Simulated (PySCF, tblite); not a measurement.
**C₂H₁₀N₂SeSi₃: geometry, infrared bands and NMR shifts**

Wanted: the infrared bands and NMR shifts of C₂H₁₀N₂SeSi₃ (`C[Se][Si@@H](N)[SiH2][SiH2]C#N`), by calculation.

The runs use tblite 0.8.0 and PySCF 2.14.0, with density-fitted response routines of our own; the level of theory stands in each step. All values are computed, except where a source is named. Atoms are numbered from 0 throughout.

## (1) The molecule as given

18 atoms, charge 0, multiplicity 1; geometry from: force field or distance geometry start.

Bonds of the start (Å): C0–Se1 1.95, Se1–Si2 2.27, Si2–N3 1.79, Si2–Si4 2.24, Si4–Si5 2.23, Si5–C6 1.81, C6–N7 1.15, C0–H8 1.11, C0–H9 1.10, C0–H10 1.12, Si2–H11 1.46, N3–H12 1.04, N3–H13 1.05, Si4–H14 1.48, Si4–H15 1.47, Si5–H16 1.47, Si5–H17 1.48.

## (2) Geometry optimisation with GFN2-xTB

What the job is given:

```
{"job": {"kind": "relax", "xc": "GFN2-xTB", "basis": "xTB"}, "charge": 0, "multiplicity": 1}
C      2.751500     0.181600     1.009000
Se     1.649400    -1.388700     0.661000
Si     0.608000    -0.408800    -1.096700
N     -0.469200    -1.593000    -1.903500
Si    -0.627700     1.321200    -0.384400
Si    -1.872300     0.679200     1.345600
C     -2.983700    -0.651300     0.828100
N     -3.689500    -1.500400     0.506000
H      3.459300    -0.039400     1.832900
H      3.311300     0.454100     0.103100
H      2.092600     1.031000     1.310900
H      1.593500     0.068600    -2.066500
H      0.138000    -2.384900    -2.199700
H     -1.090500    -1.986800    -1.156400
H     -1.501200     1.797100    -1.478400
H      0.261400     2.415900     0.039700
H     -2.654900     1.823600     1.839900
H     -0.984800     0.187600     2.417800
```

Run with:

```bash
$ OMP_NUM_THREADS=1 python probes_run.py task.json out
```

One launch serves the whole session: the jobs run in the order shown.

Standard output:

```text
step      E/eV     max force
  0    -640.27338    1.996
  1    -640.43495    3.651
  2    -640.40442    3.822
  3    -640.56591    0.607
  4    -640.59168    0.445
  5    -640.65997    1.395
  6    -640.69612    1.015
  7    -640.71996    0.344
  8    -640.73762    0.437
  9    -640.75363    0.509
 10    -640.76790    0.385
 11    -640.78205    0.255
 12    -640.79413    0.354
 13    -640.80160    0.331
 14    -640.80559    0.153
 15    -640.80829    0.123
 16    -640.81088    0.147
 17    -640.81356    0.183
 18    -640.81562    0.135
 19    -640.81716    0.089
 20    -640.81873    0.112
 21    -640.82061    0.151
 22    -640.82254    0.152
 23    -640.82404    0.123
 24    -640.82493    0.071
 25    -640.82562    0.084
 26    -640.82638    0.091
 27    -640.82715    0.099
 28    -640.82787    0.091
 29    -640.82860    0.103
 30    -640.82936    0.085
 31    -640.83005    0.063
 32    -640.83055    0.046
 33    -640.83086    0.050
 34    -640.83111    0.054
 35    -640.83142    0.055
 36    -640.83179    0.055
 37    -640.83217    0.052
 38    -640.83248    0.039
 39    -640.83272    0.041
 40    -640.83293    0.038
 41    -640.83316    0.048
 42    -640.83343    0.058
 43    -640.83373    0.053
 44    -640.83402    0.038
 45    -640.83428    0.034
 46    -640.83454    0.038
 47    -640.83483    0.044
 48    -640.83515    0.051
 49    -640.83546    0.058
 50    -640.83574    0.043
 51    -640.83603    0.046
 52    -640.83638    0.049
 53    -640.83673    0.060
 54    -640.83698    0.050
 55    -640.83711    0.024
 56    -640.83719    0.026
 57    -640.83730    0.031
 58    -640.83745    0.046
 59    -640.83765    0.046
 60    -640.83787    0.035
 61    -640.83811    0.035
 62    -640.83834    0.038
 63    -640.83856    0.042
 64    -640.83879    0.037
 65    -640.83902    0.040
 66    -640.83925    0.034
 67    -640.83951    0.052
 68    -640.83985    0.052
 69    -640.84030    0.064
 70    -640.84086    0.067
 71    -640.84134    0.047
 72    -640.84163    0.029
 73    -640.84177    0.022
 74    -640.84188    0.025
 75    -640.84201    0.033
 76    -640.84221    0.052
 77    -640.84247    0.040
 78    -640.84276    0.038
 79    -640.84298    0.044
 80    -640.84315    0.042
 81    -640.84338    0.056
 82    -640.84368    0.052
 83    -640.84405    0.051
 84    -640.84433    0.032
 85    -640.84449    0.035
 86    -640.84466    0.034
 87    -640.84483    0.039
 88    -640.84495    0.028
 89    -640.84502    0.019
 90    -640.84508    0.025
 91    -640.84519    0.039
 92    -640.84536    0.054
 93    -640.84562    0.056
 94    -640.84584    0.043
 95    -640.84597    0.037
 96    -640.84605    0.022
 97    -640.84615    0.029
 98    -640.84629    0.057
 99    -640.84650    0.074
100    -640.84674    0.087
101    -640.84694    0.042
102    -640.84709    0.030
103    -640.84719    0.039
104    -640.84730    0.051
105    -640.84746    0.049
106    -640.84765    0.055
107    -640.84779    0.043
108    -640.84786    0.032
109    -640.84792    0.016
110    -640.84798    0.024
111    -640.84807    0.036
112    -640.84820    0.038
113    -640.84832    0.025
114    -640.84841    0.026
115    -640.84848    0.026
116    -640.84855    0.022
117    -640.84861    0.018
118    -640.84865    0.012
119    -640.84868    0.011
120    -640.84872    0.015
121    -640.84878    0.020
122    -640.84888    0.021
123    -640.84902    0.028
124    -640.84920    0.030
125    -640.84941    0.039
126    -640.84960    0.042
127    -640.84974    0.030
128    -640.84989    0.108
129    -640.85008    0.063
130    -640.85051    0.044
131    -640.85075    0.039
132    -640.85094    0.042
133    -640.85108    0.046
134    -640.85121    0.035
135    -640.85132    0.026
136    -640.85141    0.026
137    -640.85151    0.032
138    -640.85164    0.031
139    -640.85177    0.051
140    -640.85188    0.026
141    -640.85196    0.024
142    -640.85200    0.019
143    -640.85207    0.027
144    -640.85213    0.031
145    -640.85218    0.023
146    -640.85222    0.025
147    -640.85226    0.013
148    -640.85228    0.011
149    -640.85229    0.008
```

Along the way: (not every step is listed) (the energy doesn't fall at every step)

| step | energy from step 0 (eV) | largest force (eV/Å) |
| --- | --- | --- |
| 0 | 0.0000 | 1.9962 |
| 1 | -0.1616 | 3.6515 |
| 2 | -0.1310 | 3.8225 |
| 3 | -0.2925 | 0.6070 |
| 4 | -0.3183 | 0.4449 |
| 5 | -0.3866 | 1.3949 |
| 6 | -0.4227 | 1.0148 |
| 7 | -0.4466 | 0.3438 |
| 8 | -0.4642 | 0.4365 |
| 21 | -0.5472 | 0.1510 |
| 34 | -0.5577 | 0.0544 |
| 47 | -0.5615 | 0.0442 |
| 60 | -0.5645 | 0.0354 |
| 73 | -0.5684 | 0.0224 |
| 86 | -0.5713 | 0.0340 |
| 99 | -0.5731 | 0.0739 |
| 112 | -0.5748 | 0.0377 |
| 125 | -0.5760 | 0.0391 |
| 138 | -0.5783 | 0.0306 |
| 144 | -0.5788 | 0.0306 |
| 145 | -0.5788 | 0.0227 |
| 146 | -0.5788 | 0.0248 |
| 147 | -0.5789 | 0.0133 |
| 148 | -0.5789 | 0.0108 |
| 149 | -0.5789 | 0.0075 |

Distances of close pairs at the start and the end, largest changes first:

| bond | before (Å) | after (Å) | change (Å) |
| --- | --- | --- | --- |
| Si4–Si5 | 2.226 | 2.331 | +0.106 |
| Si2–Si4 | 2.242 | 2.330 | +0.088 |
| Si2–N3 | 1.793 | 1.719 | -0.074 |
| Se1–Si2 | 2.266 | 2.335 | +0.069 |
| Si5–C6 | 1.809 | 1.869 | +0.060 |
| N3–H13 | 1.048 | 1.009 | -0.039 |
| N3–H12 | 1.041 | 1.009 | -0.032 |
| C0–H10 | 1.117 | 1.087 | -0.030 |

The next job starts from the end point, and lists it.

## (3) Vibrational analysis with GFN2-xTB

What the job is given:

```
{"job": {"kind": "ir", "xc": "GFN2-xTB", "basis": "xTB"}, "charge": 0, "multiplicity": 1}
C      3.030478     0.140931     0.933854
Se     1.834242    -1.378028     0.630924
Si     0.594503    -0.413486    -1.096448
N     -0.525974    -1.537839    -1.755892
Si    -0.624087     1.401342    -0.290733
Si    -2.166652     0.845524     1.366761
C     -2.797633    -0.840933     0.865899
N     -3.126819    -1.870340     0.482039
H      3.759408    -0.163552     1.679418
H      3.533486     0.391977     0.003804
H      2.457723     0.989890     1.298431
H      1.576170    -0.201503    -2.167705
H     -0.156571    -2.374658    -2.181047
H     -1.349493    -1.784121    -1.226570
H     -1.298654     2.085582    -1.401030
H      0.274511     2.429578     0.267867
H     -3.386292     1.652800     1.481234
H     -1.637104     0.633152     2.717588
```

Standard output:

```text
mode    cm-1     km/mol
  1      16.3      0.42
  2      25.6      1.56
  3      32.1      1.54
  4      69.3      8.45
  5      88.0      6.10
  6     107.3      2.11
  7     110.2      0.69
  8     123.3      1.34
  9     159.8      8.52
 10     200.7      3.00
 11     209.6     21.96
 12     251.0      6.77
 13     298.6     44.22
 14     308.0     13.88
 15     338.4     11.26
 16     383.9      7.33
 17     410.3     10.94
 18     471.7     43.98
 19     530.2     57.09
 20     564.0     67.06
 21     568.4    434.89
 22     569.6    130.93
 23     603.3    214.33
 24     606.8     71.34
 25     630.9    101.46
 26     652.9    205.49
 27     670.2    249.02
 28     787.1    192.41
 29     817.5    270.79
 30     836.9     51.96
 31     890.4      5.88
 32     891.1     18.75
 33     904.8     99.70
 34    1291.0     11.59
 35    1440.5      5.63
 36    1445.0      5.94
 37    1520.8     59.02
 38    2138.7    274.64
 39    2179.0    270.11
 40    2195.4    162.32
 41    2223.3    467.70
 42    2237.3    199.37
 43    2338.8     47.65
 44    3004.4     14.34
 45    3013.6     15.38
 46    3032.0      7.18
 47    3444.8     18.40
 48    3474.8      2.04
```

The strongest bands and the atoms that carry them (share of the mass-weighted mode):

| cm⁻¹ | km/mol | atoms |
| --- | --- | --- |
| 568 | 434.9 | H11 38 %, H15 21 %, H17 13 %, C0 10 % |
| 603 | 214.3 | H13 39 %, H12 34 %, N3 21 % |
| 653 | 205.5 | H11 88 % |
| 670 | 249.0 | H17 30 %, H16 27 %, Si5 26 % |
| 818 | 270.8 | H15 38 %, H14 34 % |
| 2139 | 274.6 | H15 96 % |
| 2179 | 270.1 | H11 96 % |
| 2223 | 467.7 | H16 78 %, H17 13 % |

## (4) Nuclear shieldings: PBE0/pcSseg-1

The job, as its differences from that of step 3:

```diff
@@ -1,2 +1,2 @@
-{"job": {"kind": "ir", "xc": "GFN2-xTB", "basis": "xTB"}, "charge": 0, "multiplicity": 1}
+{"job": {"kind": "nmr", "xc": "PBE0", "basis": "pcSseg-1"}, "charge": 0, "multiplicity": 1}
 C      3.030478     0.140931     0.933854
```

Level: GIAO PBE0/pcSseg-1 NMR shielding, non-relativistic, gas phase.

Standard output:

```text
coarse grid: 71888 points
cycle   1  E = -3460.5469185634  dE = -5.422e-01  |g| = 8.307e-01  |ddm| = 4.037e+00
cycle   2  E = -3460.4227109306  dE =  1.242e-01  |g| = 9.777e-01  |ddm| = 1.230e+00
cycle   3  E = -3460.5878714431  dE = -1.652e-01  |g| = 4.296e-01  |ddm| = 9.372e-01
cycle   4  E = -3460.6245942174  dE = -3.672e-02  |g| = 1.120e-01  |ddm| = 2.593e-01
cycle   5  E = -3460.6270939367  dE = -2.500e-03  |g| = 2.770e-02  |ddm| = 9.930e-02
cycle   6  E = -3460.6272478493  dE = -1.539e-04  |g| = 4.939e-03  |ddm| = 2.944e-02
cycle   7  E = -3460.6272538795  dE = -6.030e-06  |g| = 1.903e-03  |ddm| = 7.934e-03
final grid: 146976 points
cycle   8  E = -3460.6272897124  dE =  7.560e-07  |g| = 2.558e-03  |ddm| = 5.695e-03
cycle   9  E = -3460.6272877477  dE =  1.965e-06  |g| = 3.692e-03  |ddm| = 6.676e-03
cycle  10  E = -3460.6272914673  dE = -3.720e-06  |g| = 4.964e-04  |ddm| = 3.891e-03
cycle  11  E = -3460.6272915179  dE = -5.065e-08  |g| = 1.025e-04  |ddm| = 3.488e-04
cycle  12  E = -3460.6272915201  dE = -2.201e-09  |g| = 1.127e-05  |ddm| = 7.137e-05
cycle  13  E = -3460.6272915201  dE = -3.911e-11  |g| = 3.929e-06  |ddm| = 1.726e-05
converged SCF energy = -3460.6272915201

GIAO shielding tensors (ppm)
atom      isotropic    diamagn.    paramagn.     s11        s22        s33       span
  0 C      179.598     249.804     -70.206    170.446    175.671    192.678     22.231
  1 Se    1958.425    3005.645   -1047.220   1745.604   1801.714   2327.957    582.353
  2 Si     355.097     880.647    -525.550    306.237    372.444    386.609     80.371
  3 N      244.976     321.208     -76.232    231.532    240.281    263.116     31.584
  4 Si     483.264     882.922    -399.659    461.444    490.989    497.358     35.914
  5 Si     452.174     880.023    -427.849    441.619    447.045    467.857     26.238
  6 C       59.735     266.170    -206.435    -58.650    -48.821    286.677    345.327
  7 N      -97.857     338.023    -435.881   -293.999   -292.229    292.657    586.655
  8 H       29.946      28.909       1.037     23.550     26.616     39.672     16.122
  9 H       29.843      30.047      -0.204     23.818     27.058     38.653     14.835
 10 H       29.941      31.947      -2.006     22.636     29.230     37.958     15.322
 11 H       25.415      30.149      -4.734     21.379     24.038     30.829      9.450
 12 H       30.783      31.207      -0.425     23.217     26.875     42.256     19.039
 13 H       29.604      36.251      -6.647     20.560     26.932     41.320     20.761
 14 H       28.121      30.111      -1.991     24.082     25.243     35.038     10.956
 15 H       28.203      30.776      -2.572     24.251     26.960     33.398      9.147
 16 H       27.364      26.805       0.559     23.480     25.091     33.520     10.040
 17 H       27.251      28.661      -1.409     24.485     25.136     32.133      7.648
```

Wall time 2.2 min (1 thread of Intel Xeon at 2.50GHz, shared host); peak memory 1 GiB.

Shifts follow as δ = σ(reference) − σ, with reference shieldings (ppm) from runs at the same level and on the same kind of geometry: 1H TMS 31.72, 13C TMS 186.9, 29Si TMS 349.2, 15N NH3 267.7, 77Se Me2Se 1758. The references are single molecules in the gas phase, so shifts against H2O, NH3, PH3, H3PO4 or CFCl3 are not on the usual liquid scales and can be off by tens of ppm. Atoms listed in one row are averaged.

| atoms | environment | σ (ppm) | δ (ppm) |
| --- | --- | --- | --- |
| C6 | nitrile carbon | 59.7 | 127.2 |
| C0 | methyl carbon bonded to Se | 179.6 | 7.3 |
| H11 | hydrogen on a silicon bonded to N, Se, Si | 25.42 | 6.30 |
| H17 | hydrogen on a silicon bonded to C, Si | 27.25 | 4.47 |
| H16 | hydrogen on a silicon bonded to C, Si | 27.36 | 4.35 |
| H14 | hydrogen on a silicon bonded to 2 Si | 28.12 | 3.60 |
| H15 | hydrogen on a silicon bonded to 2 Si | 28.20 | 3.51 |
| H8, H9, H10 | hydrogen on a methyl carbon bonded to Se | 29.91 | 1.81 |
| H12, H13 | hydrogen on a nitrogen bonded to Si | 30.19 | 1.52 |
| Se1 | selenium bonded to C, Si | 1958 | -200 |
| Si2 | silicon bonded to N, Se, Si, H | 355.1 | -5.9 |
| Si5 | silicon bonded to C, Si, 2 H | 452.2 | -103.0 |
| Si4 | silicon bonded to 2 Si, 2 H | 483.3 | -134.1 |
| N7 | nitrile nitrogen | -97.9 | 365.6 |
| N3 | nitrogen bonded to Si, 2 H | 245.0 | 22.8 |

Charges from the same density, by scheme (e):

| atoms | Mulliken | IAO | Hirshfeld | ESP fit |
| --- | --- | --- | --- | --- |
| C0 | -0.36 | -0.53 | -0.14 | -0.55 |
| Se1 | -0.40 | -0.16 | -0.08 | -0.23 |
| Si2 | 0.62 | 0.67 | 0.27 | 0.49 |
| N3 | -0.62 | -0.82 | -0.31 | -0.95 |
| Si4 | -0.06 | 0.13 | 0.15 | 0.07 |
| Si5 | 0.46 | 0.47 | 0.30 | 0.30 |
| C6 | -0.18 | -0.14 | -0.02 | 0.16 |
| N7 | -0.24 | -0.21 | -0.19 | -0.39 |

Mayer bond orders: C0–Se1 1.01, Se1–Si2 0.86, Si2–N3 1.09, Si2–Si4 0.86, Si4–Si5 0.88, Si5–C6 0.81, C6–N7 2.88.

## (5) Summary of results

```
                                                              quantity                                         value
                             strongest single infrared mode (GFN2-xTB)                         2223 cm⁻¹, 468 km/mol
                                          zero-point energy (GFN2-xTB)                                 70.2 kcal/mol
                                13C shifts against TMS (PBE0/pcSseg-1)                                127.2, 7.3 ppm
1H shifts against TMS (PBE0/pcSseg-1, means over atoms taken as alike)  6.30, 4.47, 4.35, 3.60, 3.51, 1.81, 1.52 ppm
                             77Se shifts against Me2Se (PBE0/pcSseg-1)                                      -200 ppm
                               29Si shifts against TMS (PBE0/pcSseg-1)                      -5.9, -103.0, -134.1 ppm
                                15N shifts against NH3 (PBE0/pcSseg-1)                               365.6, 22.8 ppm
```

What this shows: Relaxing lowered the energy by 0.579 eV in 149 steps; the close pair that moved most is Si4–Si5, from 2.226 to 2.331 Å. No mode is imaginary among the 48: a minimum at this level. The strongest single mode, at 2223 cm⁻¹, moves mainly H16. GFN2-xTB is a fitted tight-binding method: band positions and strengths are rough. Its intensities can rank the bands wrongly. Spin-orbit coupling is left out, which matters for shieldings and couplings at and beside the heavy atoms.
